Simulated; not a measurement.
# AgIr3: one candidate structure, part 2 of 3

Where does AgIr3 go from the start given, Ni3Sn (D0_19) type (P6_3/mmc, No. 194)?

DFT PBE, scalar-relativistic, plane waves, PAW. The steps go on from the part before.

**3. The relaxation**

Input file input.yaml:

```yaml
crystal:
  lattice:
    - [5.5881353617, 0.0, 0.0]
    - [-2.7940676808, 4.839467183, 0.0]
    - [0.0, 0.0, 4.4853408341]
  atoms:
    - { symbol: Ag, position: [0.3333333333, 0.6666666667, 0.25] }
    - { symbol: Ag, position: [0.6666666667, 0.3333333333, 0.75] }
    - { symbol: Ir, position: [0.833, 0.666, 0.25] }
    - { symbol: Ir, position: [0.167, 0.833, 0.75] }
    - { symbol: Ir, position: [0.334, 0.167, 0.25] }
    - { symbol: Ir, position: [0.167, 0.334, 0.75] }
    - { symbol: Ir, position: [0.833, 0.167, 0.25] }
    - { symbol: Ir, position: [0.666, 0.833, 0.75] }
basis:
  ecutwfc: 420
kpoints:
  mp_grid: { grid: [12, 12, 8] }
hamiltonian:
  xc: pbe
scf:
  occupations: { method: gaussian, width: 0.1 }
output:
  forces: true
  stress: true
  eigenvalues: true
relax:
  adjacent_minimum: "off"
  f_tol: 0.01
  max_steps: 80
  cell: { stress_tol: 0.05 }
```

Run with:

```bash
> dft run input.yaml --threads 1 --pin off --max-ram 2560MiB --backend cpu --events-out ev --progress --plain --runs-dir out
```

Output:

```text
Warning: RAYON_NUM_THREADS=1 ignored (pool sized by the plan → 1); use --threads N
Engine: dft, x86_64-unknown-linux-gnu
Pseudopotentials: kind: paw
Pseudopotential: Ag, paw, valence charge 19, recommended cutoff 420 eV (normal), Ag.paw
Pseudopotential: Ir, paw, valence charge 17, recommended cutoff 420 eV (normal), Ir.paw
Functional definition: PBE
  parameter kappa = 0.804
  parameter beta = 0.06672455060314922
  exchange = pbe_x(kappa = kappa, mu = beta*pi^2/3)
  correlation = pbe_c(beta = beta)
Crystal: 8 atoms, lattice volume = 121.300 Å³
Basis set: ecut = 420 eV, 2355 PW (Γ), exchange–correlation on 80×80×60 points (8 copies of the dense FFT grid, shifted against one another)
Bands: 84, of which v1, the nominal top of the filled ones, is band 70 counted from 1 (69 counted from 0)
Symmetry: 24 space group operations
Space group: P63/mmc (ITA 194), of the structure as read, at distance tolerance 5.0e-5 Å
k-points: 95 of 1152
Non-local potential: Ag, projectors of the file, l = 0: 3, l = 1: 2, l = 2: 2, l = 3: 1
Non-local potential: Ir, projectors of the file, l = 0: 3, l = 1: 2, l = 2: 2, l = 3: 1
PAW form: soft (Blöchl's): semilocal exchange-correlation on the pseudo side does not see the compensation charge
PAW one-centre angular grid: Ag, 590 points (default); XC on 64 Gauss nodes
PAW one-centre angular grid: Ir, 590 points (default); XC on 64 Gauss nodes
Initial density: superposition of atomic densities (neutral atoms: chi_scale 0, normalization atom), corrected by the library's trained network
Initial wavefunctions: pseudopotential atomic-orbital guess
Functional: x = pbe(κ = 0.804, μ = 0.2195149727645171), c = pbe(β = 0.06672455060314922)
SCF iter   1: F=—  HF=-86788.938861 eV  |F-HF|=—  |Δ(HF+E_count)|=         —  Δρ=7.35e-3  dr2=3.10e-2  ethr=1.77e-3  ⟨swp⟩=5.0  Hψ=23565  notcnv=0  defer=152
preconditioner: auto → Kerker (q_TF=auto, 2.794 Å⁻¹)  [metal: Δε(μ)=0.002 eV  Ē_g=7.545 eV  σ=0.100 eV  W_gap=0.01  n_scr=44 (ndim 8)  ℏωp=29.4 eV  f_vac=0.000  D(μ)=15.06/eV (n_scr^D=216)]
SCF iter   2: F=—  HF=-86788.945821 eV  |F-HF|=—  |Δ(HF+E_count)|=   6.96e-3  Δρ=4.03e-3  dr2=1.08e-2  ethr=2.22e-5  ⟨swp⟩=2.1  Hψ=12476  notcnv=0  defer=192
SCF iter   3: F=—  HF=-86788.947492 eV  |F-HF|=—  |Δ(HF+E_count)|=   1.67e-3  Δρ=5.02e-4  dr2=3.86e-4  ethr=7.73e-6  ⟨swp⟩=2.0  Hψ=10945  notcnv=0  defer=192
SCF iter   4: F=—  HF=-86788.947468 eV  |F-HF|=—  |Δ(HF+E_count)|=   2.40e-5  Δρ=1.45e-4  dr2=4.08e-5  ethr=2.76e-7  ⟨swp⟩=2.0  Hψ=10612  notcnv=0  defer=192
SCF iter   5: F=—  HF=-86788.947561 eV  |F-HF|=—  |Δ(HF+E_count)|=   9.29e-5  Δρ=5.37e-5  dr2=6.25e-6  ethr=2.91e-8  ⟨swp⟩=2.2  Hψ=12829  notcnv=0  defer=192
SCF iter   6: F=—  HF=-86788.947560 eV  |F-HF|=—  |Δ(HF+E_count)|=   9.01e-7  Δρ=1.56e-5  dr2=2.31e-7  ethr=4.46e-9  ⟨swp⟩=2.0  Hψ=10865  notcnv=0  defer=192
SCF iter   7: F=-86788.947560 eV  HF=-86788.947560 eV  |F-HF|=5.97e-10  |Δ(HF+E_count)|=   1.79e-9  Δρ=3.27e-6  dr2=9.23e-9  ethr=7.14e-11  ⟨swp⟩=8.5  Hψ=28482  notcnv=0
SCF 1 converged in 7 iterations: F = -86788.947560 eV  dr2 = 9.23e-9
relax step   1: F+E_penalty+E_count = -86788.94755986 eV  Δ(F+E_penalty+E_count) = +0.000e0 eV  max|allowed force component| = 1.695e-1 eV/Å  Δτ_max = 0.0000 Å  P = +0.817 GPa  Ω = 121.300 Å³  (7 SCF iters, dr2 threshold 1.00e-7 eV, accepted)
Crystal: 8 atoms, lattice volume = 122.220 Å³
Initial density: handed on by an earlier stage of this run
Initial wavefunctions: those handed on with the density
iter 1 solved again at ethr=1.09e-5 eV; its pass at ethr=3.10e-3 eV (dr2=1.52e-2 eV) is discarded
SCF iter   1: F=—  HF=-86788.971966 eV  |F-HF|=—  |Δ(HF+E_count)|=         —  Δρ=4.51e-3  dr2=1.53e-2  ethr=1.09e-5  ⟨swp⟩=1.9  Hψ=36858  notcnv=0
preconditioner: auto → Kerker (q_TF=auto, 2.791 Å⁻¹)  [metal: Δε(μ)=0.003 eV  Ē_g=7.478 eV  σ=0.100 eV  W_gap=0.02  n_scr=46 (ndim 8)  ℏωp=29.3 eV  f_vac=0.000  D(μ)=16.37/eV (n_scr^D=276)]
SCF iter   2: F=—  HF=-86788.969244 eV  |F-HF|=—  |Δ(HF+E_count)|=   2.72e-3  Δρ=2.19e-3  dr2=4.96e-3  ethr=1.09e-5  ⟨swp⟩=1.0  Hψ=7980  notcnv=0
SCF iter   3: F=—  HF=-86788.968030 eV  |F-HF|=—  |Δ(HF+E_count)|=   1.21e-3  Δρ=3.15e-4  dr2=2.53e-4  ethr=3.54e-6  ⟨swp⟩=2.0  Hψ=11061  notcnv=0
SCF iter   4: F=—  HF=-86788.968029 eV  |F-HF|=—  |Δ(HF+E_count)|=   1.46e-6  Δρ=9.88e-5  dr2=1.25e-5  ethr=1.81e-7  ⟨swp⟩=2.0  Hψ=11404  notcnv=0
SCF iter   5: F=—  HF=-86788.968027 eV  |F-HF|=—  |Δ(HF+E_count)|=   1.99e-6  Δρ=3.10e-5  dr2=1.02e-6  ethr=8.95e-9  ⟨swp⟩=2.1  Hψ=13468  notcnv=0
SCF iter   6: F=-86788.968027 eV  HF=-86788.968027 eV  |F-HF|=4.19e-8  |Δ(HF+E_count)|=   1.22e-7  Δρ=6.86e-6  dr2=8.63e-8  ethr=5.71e-10  ⟨swp⟩=4.0  Hψ=23340  notcnv=0
SCF 2 converged in 6 iterations: F = -86788.968027 eV  dr2 = 8.63e-8
relax step   2: F+E_penalty+E_count = -86788.96802669 eV  Δ(F+E_penalty+E_count) = -2.047e-2 eV  max|allowed force component| = 6.636e-2 eV/Å  Δτ_max = 0.0158 Å  P = -0.998 GPa  Ω = 122.220 Å³  energy of the carried Pulay correction = -4.342e-4 eV  (6 SCF iters, dr2 threshold 8.00e-7 eV, accepted)
Crystal: 8 atoms, lattice volume = 121.514 Å³
iter 1 solved again at ethr=8.12e-7 eV; its pass at ethr=3.10e-3 eV (dr2=1.14e-3 eV) is discarded
SCF iter   1: F=—  HF=-86788.971363 eV  |F-HF|=—  |Δ(HF+E_count)|=         —  Δρ=9.77e-4  dr2=1.14e-3  ethr=8.12e-7  ⟨swp⟩=2.0  Hψ=31212  notcnv=0
preconditioner: auto → Kerker (q_TF=auto, 2.793 Å⁻¹)  [metal: Δε(μ)=0.003 eV  Ē_g=7.521 eV  σ=0.100 eV  W_gap=0.02  n_scr=46 (ndim 8)  ℏωp=29.4 eV  f_vac=0.000  D(μ)=15.79/eV (n_scr^D=240)]
SCF iter   2: F=—  HF=-86788.971165 eV  |F-HF|=—  |Δ(HF+E_count)|=   1.98e-4  Δρ=4.76e-4  dr2=3.03e-4  ethr=8.12e-7  ⟨swp⟩=1.2  Hψ=8005  notcnv=0
SCF iter   3: F=—  HF=-86788.971157 eV  |F-HF|=—  |Δ(HF+E_count)|=   7.63e-6  Δρ=1.12e-4  dr2=2.68e-5  ethr=2.16e-7  ⟨swp⟩=2.4  Hψ=10603  notcnv=0
SCF iter   4: F=—  HF=-86788.971150 eV  |F-HF|=—  |Δ(HF+E_count)|=   6.99e-6  Δρ=3.16e-5  dr2=8.08e-7  ethr=1.92e-8  ⟨swp⟩=2.0  Hψ=11076  notcnv=0
iter 5 did not close the SCF: its close was put off for the readings that it lacked (scf_convergence_deferred on its scf_iter line)
SCF iter   5: F=-86788.971150 eV  HF=-86788.971150 eV  |F-HF|=2.47e-10  |Δ(HF+E_count)|=   1.29e-7  Δρ=6.77e-6  dr2=3.34e-8  ethr=5.77e-10  ⟨swp⟩=2.1  Hψ=13367  notcnv=0
SCF iter   6: F=-86788.971150 eV  HF=-86788.971150 eV  |F-HF|=1.54e-9  |Δ(HF+E_count)|=   3.48e-9  Δρ=1.69e-6  dr2=3.12e-9  ethr=2.39e-11  ⟨swp⟩=1.1  Hψ=21784  notcnv=0
SCF 3 converged in 6 iterations: F = -86788.971150 eV  dr2 = 3.12e-9
relax step   3: F+E_penalty+E_count = -86788.97114996 eV  Δ(F+E_penalty+E_count) = -3.123e-3 eV  max|allowed force component| = 1.838e-2 eV/Å  Δτ_max = 0.0038 Å  P = +0.421 GPa  Ω = 121.514 Å³  energy of the carried Pulay correction = -1.015e-4 eV  (6 SCF iters, dr2 threshold 8.00e-7 eV, accepted)
[... 12 lines left out ...]
relax step   4: F+E_penalty+E_count = -86788.97126877 eV  Δ(F+E_penalty+E_count) = -1.188e-4 eV  max|allowed force component| = 2.181e-2 eV/Å  Δτ_max = 0.0022 Å  P = -0.121 GPa  Ω = 121.750 Å³  energy of the carried Pulay correction = -2.130e-4 eV  (6 SCF iters, dr2 threshold 5.67e-7 eV, accepted)
[... 12 lines left out ...]
relax step   5: F+E_penalty+E_count = -86788.97139452 eV  Δ(F+E_penalty+E_count) = -1.257e-4 eV  max|allowed force component| = 2.072e-4 eV/Å  Δτ_max = 0.0013 Å  P = +0.001 GPa  Ω = 121.703 Å³  energy of the carried Pulay correction = -1.905e-4 eV  (6 SCF iters, dr2 threshold 4.29e-8 eV, accepted)
Basis set: ecut = 420 eV, 2355 PW (Γ), exchange–correlation on 80×80×64 points (8 copies of the dense FFT grid, shifted against one another)
Initial wavefunctions: pseudopotential atomic-orbital guess (no wavefunctions were taken with the density)
iter 1 solved again at ethr=2.91e-8 eV; its pass at ethr=3.10e-3 eV (dr2=4.08e-5 eV) is discarded
SCF iter   1: F=—  HF=-86788.971522 eV  |F-HF|=—  |Δ(HF+E_count)|=         —  Δρ=1.25e-4  dr2=6.45e-7  ethr=2.91e-8  ⟨swp⟩=3.0  Hψ=44290  notcnv=0
SCF iter   2: F=—  HF=-86788.971526 eV  |F-HF|=—  |Δ(HF+E_count)|=   4.11e-6  Δρ=6.33e-5  dr2=1.55e-7  ethr=4.61e-10  ⟨swp⟩=2.5  Hψ=11095  notcnv=0
SCF iter   3: F=—  HF=-86788.971535 eV  |F-HF|=—  |Δ(HF+E_count)|=   9.50e-6  Δρ=2.90e-6  dr2=1.40e-9  ethr=1.11e-10  ⟨swp⟩=2.8  Hψ=14245  notcnv=0
iter 4 did not close the SCF: its close was put off for the readings that it lacked (scf_convergence_deferred on its scf_iter line)
SCF iter   4: F=-86788.971535 eV  HF=-86788.971535 eV  |F-HF|=5.82e-11  |Δ(HF+E_count)|=   1.43e-8  Δρ=2.81e-7  dr2=2.67e-11  ethr=1.00e-12  ⟨swp⟩=2.1  Hψ=11182  notcnv=0
iter 5 did not close the SCF: its close was put off for the readings that it lacked (scf_convergence_deferred on its scf_iter line)
SCF iter   5: F=-86788.971535 eV  HF=-86788.971535 eV  |F-HF|=5.82e-11  |Δ(HF+E_count)|=  1.46e-11  Δρ=4.56e-8  dr2=1.81e-12  ethr=1.00e-12  ⟨swp⟩=1.0  Hψ=7980  notcnv=0
iter 6 did not close the SCF: its close was put off for the readings that it lacked (scf_convergence_deferred on its scf_iter line)
SCF iter   6: F=-86788.971535 eV  HF=-86788.971535 eV  |F-HF|=2.91e-11  |Δ(HF+E_count)|=  5.82e-11  Δρ=1.26e-8  dr2=1.76e-13  ethr=1.00e-12  ⟨swp⟩=1.0  Hψ=7980  notcnv=0
iter 7 did not close the SCF: its close was put off for the readings that it lacked (scf_convergence_deferred on its scf_iter line)
SCF iter   7: F=-86788.971535 eV  HF=-86788.971535 eV  |F-HF|=1.46e-11  |Δ(HF+E_count)|=  4.37e-11  Δρ=3.88e-9  dr2=2.22e-14  ethr=1.00e-12  ⟨swp⟩=1.0  Hψ=7980  notcnv=0
SCF iter   8: F=-86788.971535 eV  HF=-86788.971535 eV  |F-HF|=2.91e-11  |Δ(HF+E_count)|=  2.91e-11  Δρ=7.28e-10  dr2=1.04e-15  ethr=1.00e-12  ⟨swp⟩=1.0  Hψ=16340  notcnv=0
SCF 6 converged in 8 iterations: F = -86788.971535 eV  dr2 = 1.04e-15
relax step   6: F+E_penalty+E_count = -86788.97153548 eV  Δ(F+E_penalty+E_count) = -1.410e-4 eV  max|allowed force component| = 1.824e-4 eV/Å  Δτ_max = 0.0000 Å  P = -0.002 GPa  Ω = 121.703 Å³  stress off target by 1.33e-2 GPa  SCF on the basis re-selected at this cell (its energy is not comparable with the rows above)  (8 SCF iters)
basis re-selected at this cell: Δ(F+E_penalty+E_count) = -1.410e-4 eV, ΔP = -0.003 GPa vs the last step (what re-selecting the basis moved, of the pressure what is left beyond the Pulay correction that the steps carried, after the strain that the cell walked since its last selection, with what the two solves' SCF thresholds leave and, on support functions, any second-order correction that the steps lacked; it is no measure of the basis error at this ecutwfc). The dense FFT grid was sized anew with the basis: this SCF ran on 40×40×32 points, the steps before it on 40×40×30, so part of this shift can come from that change (see relax.cell in the input reference). This SCF's stress stands 1.33e-2 GPa from its target on what of the cell is left free (relax.cell.stress_tol is 5.00e-2 GPa) and its largest allowed force component is 1.82e-4 eV/Å (relax.f_tol is 1.00e-2 eV/Å): within both
SCF converged after 8 iterations
Free energy (F): -86788.971535 eV
Harris-Foulkes:  -86788.971535 eV  (|F-HF|=2.91e-11)
Internal energy: -86788.892656 eV  (E = F + TS)
E sigma→0 (E₀):  -86788.932096 eV
Entropy (-TS):   -0.078879 eV (-9.860 meV/atom)
Fermi energy:    22.377771 eV
--- Per-component energies (eV) ---
  E_band       = -1049.995976
  E_kinetic    = 4787.436213
  E_local      = -10982.023271  (includes V_loc(G=0)·N_el)
  E_nonlocal   = 596.740358
  E_hartree    = 4511.586292
  E_xc         = -1974.606607
  E_vxc        = -2266.472868  (∫ρ·V_xc dr)
  E_paw        = -63141.540713  (= ΣΔE_a)
  E_vpaw       = -2208.849945  (= ΣTr[D̂ρ^β])
  E_aug_tail   = 0.000952  (compensation charges beyond the density's cutoff)
  E_ewald      = -20586.485882
  E_smearing   = -0.078879  (= −TS)
  E_closure    = 0.000000  (closes the sum)
  Σ components = -86788.971535   (vs F -86788.971535, Δ=0.00e0)
--- Forces (eV/Å), atoms counted from 1 ---
  atom   1  Ag     0.00000000    -0.00000000     0.00000000
  atom   2  Ag    -0.00000000     0.00000000     0.00000000
  atom   3  Ir     0.00000000     0.00018239     0.00000000
  atom   4  Ir    -0.00015796     0.00009120     0.00000000
  atom   5  Ir    -0.00015796    -0.00009120     0.00000000
  atom   6  Ir    -0.00000000    -0.00018239     0.00000000
  atom   7  Ir     0.00015796    -0.00009120     0.00000000
  atom   8  Ir     0.00015796     0.00009120     0.00000000
  max |Σ_I F_I| component: 6.97e-18 eV/Å
--- Stress (GPa, compression-positive) ---
        0.002943      -0.000000       0.000000
       -0.000000       0.002943       0.000000
        0.000000       0.000000      -0.013297
  P = ⅓ Tr σ = -0.0025 GPa (-0.025 kbar)
--- Band table (eV; the first three rows and the last of 95) ---
  k-point 0: bands = ["-69.8436", "-69.8392", "-69.7339", "-69.7065", "-69.7065", "-69.7065", "-69.6909", "-69.6909", "-33.3213", "-33.3213", "-33.3192", "-33.3192", "-33.2959", "-33.2937", "-26.9095", "-26.8365", "-26.8173", "-26.6877", "-26.6877", "-26.6653", "-26.6653", "-26.6628", "-26.6628", "-26.5051", "-26.4853", "-26.4853", "-26.4292", "-26.4292", "-26.4226", "-26.3980", "-26.3980", "-26.3637", "12.7250", "15.3175", "15.7409", "15.7409", "15.7968", "15.7968", "15.8771", "16.1907", "16.1907", "16.4614", "16.6398", "17.5844", "17.5844", "18.1722", "18.5355", "18.5355", "18.6103", "19.0270", "19.0270", "19.2705", "19.4897", "19.4897", "19.6314", "19.6336", "19.7355", "19.7355", "19.7485", "19.7485", "20.0237", "20.0237", "22.0294", "22.2651", "22.2651", "22.4582", "22.4582", "22.4704", "22.4704", "22.5639", "22.5639", "23.6115", "23.7666", "23.9649", "24.1652", "25.3678", "25.3678", "25.7629", "26.6365", "26.6365", "29.0059", "30.2766", "30.2766", "30.8624"]
  k-point 1: bands = ["-69.8433", "-69.8393", "-69.7330", "-69.7077", "-69.7059", "-69.7059", "-69.6915", "-69.6915", "-33.3213", "-33.3213", "-33.3193", "-33.3193", "-33.2957", "-33.2937", "-26.9078", "-26.8534", "-26.7886", "-26.7220", "-26.7220", "-26.6743", "-26.6743", "-26.6224", "-26.6224", "-26.4998", "-26.4845", "-26.4845", "-26.4370", "-26.4286", "-26.4286", "-26.3960", "-26.3960", "-26.3691", "12.8787", "15.3129", "15.5578", "15.5578", "15.7790", "15.7790", "15.9396", "16.1015", "16.4999", "16.4999", "17.1396", "17.4588", "17.4588", "17.9074", "18.5816", "18.5816", "18.5918", "18.8542", "18.8542", "18.8884", "19.0407", "19.0407", "19.3901", "19.6576", "19.6576", "20.1770", "20.1770", "20.6500", "20.6500", "20.6810", "21.4125", "22.2653", "22.2653", "22.2722", "22.2722", "22.4208", "22.4208", "22.6440", "22.6440", "23.4239", "23.6989", "23.9342", "23.9538", "25.1189", "25.1189", "25.7644", "26.5278", "26.5278", "29.7312", "30.1047", "30.1047", "30.7716"]
  k-point 2: bands = ["-69.8424", "-69.8393", "-69.7305", "-69.7110", "-69.7042", "-69.7042", "-69.6931", "-69.6931", "-33.3212", "-33.3212", "-33.3197", "-33.3197", "-33.2954", "-33.2938", "-26.9031", "-26.8690", "-26.7507", "-26.7507", "-26.7391", "-26.7019", "-26.7019", "-26.5696", "-26.5696", "-26.4846", "-26.4839", "-26.4839", "-26.4775", "-26.4264", "-26.4264", "-26.3941", "-26.3941", "-26.3846", "13.3202", "15.2712", "15.3553", "15.3553", "15.8475", "15.8475", "15.8906", "16.1085", "16.8309", "16.8309", "17.0744", "17.0744", "17.2716", "17.4892", "18.5464", "18.6977", "18.6977", "18.7120", "18.7120", "18.7598", "18.9644", "18.9644", "19.5889", "19.5889", "19.7427", "20.2879", "20.4925", "20.4925", "21.7332", "21.7332", "21.7702", "22.0940", "22.0940", "22.0995", "22.0995", "22.3091", "22.3091", "22.7618", "22.7911", "22.7911", "23.3187", "23.7158", "23.9221", "24.4028", "24.4028", "25.5190", "26.1570", "26.1570", "29.7186", "29.7186", "29.9683", "29.9683"]
  k-point 94: bands = ["-69.8395", "-69.8395", "-69.7114", "-69.7114", "-69.7097", "-69.7097", "-69.6985", "-69.6985", "-33.3194", "-33.3194", "-33.3193", "-33.3193", "-33.2943", "-33.2943", "-26.7508", "-26.7508", "-26.7411", "-26.7411", "-26.7324", "-26.7324", "-26.6077", "-26.6077", "-26.5679", "-26.5679", "-26.5033", "-26.5033", "-26.4889", "-26.4889", "-26.4551", "-26.4551", "-26.4211", "-26.4211", "16.0649", "16.0649", "16.1801", "16.1801", "16.3333", "16.3333", "16.8514", "16.8514", "16.9988", "16.9988", "17.4816", "17.4816", "17.5313", "17.5313", "17.7096", "17.7096", "18.2689", "18.2689", "18.3211", "18.3211", "18.4665", "18.4665", "19.0187", "19.0187", "19.4229", "19.4229", "19.6286", "19.6286", "20.3302", "20.3302", "20.6516", "20.6516", "21.7114", "21.7114", "21.9714", "21.9714", "22.3959", "22.3959", "22.5920", "22.5920", "22.7259", "22.7259", "23.1265", "23.1265", "23.4354", "23.4354", "28.9653", "28.9653", "29.9064", "29.9064", "31.2913", "31.2913"]
--- Relaxed structure (5 steps of the walk, 5 accepted, 1 SCFs on fresh bases) ---
  F+E_penalty+E_count = -86788.97153548 eV   max|allowed force component| = 1.824e-4 eV/Å   (the final SCF, on the basis selected at the relaxed cell)
  cell:  # Å, volume = 121.7027 Å³
    - [5.559057338258956, -2.8717293884086584e-11, 0.0]
    - [-2.779528669104608, 4.814284876040918, 0.0]
    - [0.0, 0.0, 4.547441281794454]
  atoms:
    - { symbol: Ag, position: [0.3333333333333333, 0.6666666666666667, 0.25] }
    - { symbol: Ag, position: [0.6666666666666667, 0.33333333333333326, 0.75] }
    - { symbol: Ir, position: [0.8341398559878199, 0.6682797119756397, 0.25] }
    - { symbol: Ir, position: [0.1658601440121803, 0.8341398559878199, 0.75] }
    - { symbol: Ir, position: [0.3317202880243603, 0.16586014401218016, 0.25] }
    - { symbol: Ir, position: [0.16586014401218022, 0.3317202880243604, 0.75] }
    - { symbol: Ir, position: [0.8341398559878198, 0.16586014401218016, 0.25] }
    - { symbol: Ir, position: [0.6682797119756396, 0.8341398559878197, 0.75] }
```

Run time: 4.8 min. Hardware: 1 thread of Intel Xeon Platinum 8488C (Sapphire Rapids), shared host; peak memory 0.92 GiB.

The steps of the relaxation:

```csv
step,energy from step 1 (eV/cell),largest force component (eV/Å),pressure (GPa),volume (Å³)
1,0.0000,0.1695,0.82,121.30
2,-0.0205,0.0664,-1.00,122.22
3,-0.0236,0.0184,0.42,121.51
4,-0.0237,0.0218,-0.12,121.75
5,-0.0238,0.0002,0.00,121.70
6,-0.0240,0.0002,0.00,121.70
```

Step 1 is the start. Step 6 repeats the geometry before it on a plane-wave basis chosen anew for that cell, so its energy need not be comparable with the rows above.

|  | before | after | change |
| --- | --- | --- | --- |
| a (Å) | 5.588 | 5.559 | -0.5 % |
| b (Å) | 5.588 | 5.559 | -0.5 % |
| c (Å) | 4.485 | 4.547 | +1.4 % |
| volume (Å³/atom) | 15.16 | 15.21 | +0.3 % |
| shortest distance (Å) | 2.761 | 2.766 | +0.2 % |
| space group (0.01 Å) | P6_3/mmc | P6_3/mmc | same |

Forces and stress were held to the start's 24 operations: a distortion of lower symmetry was not tested.

(Continued in part 3 of 3.)
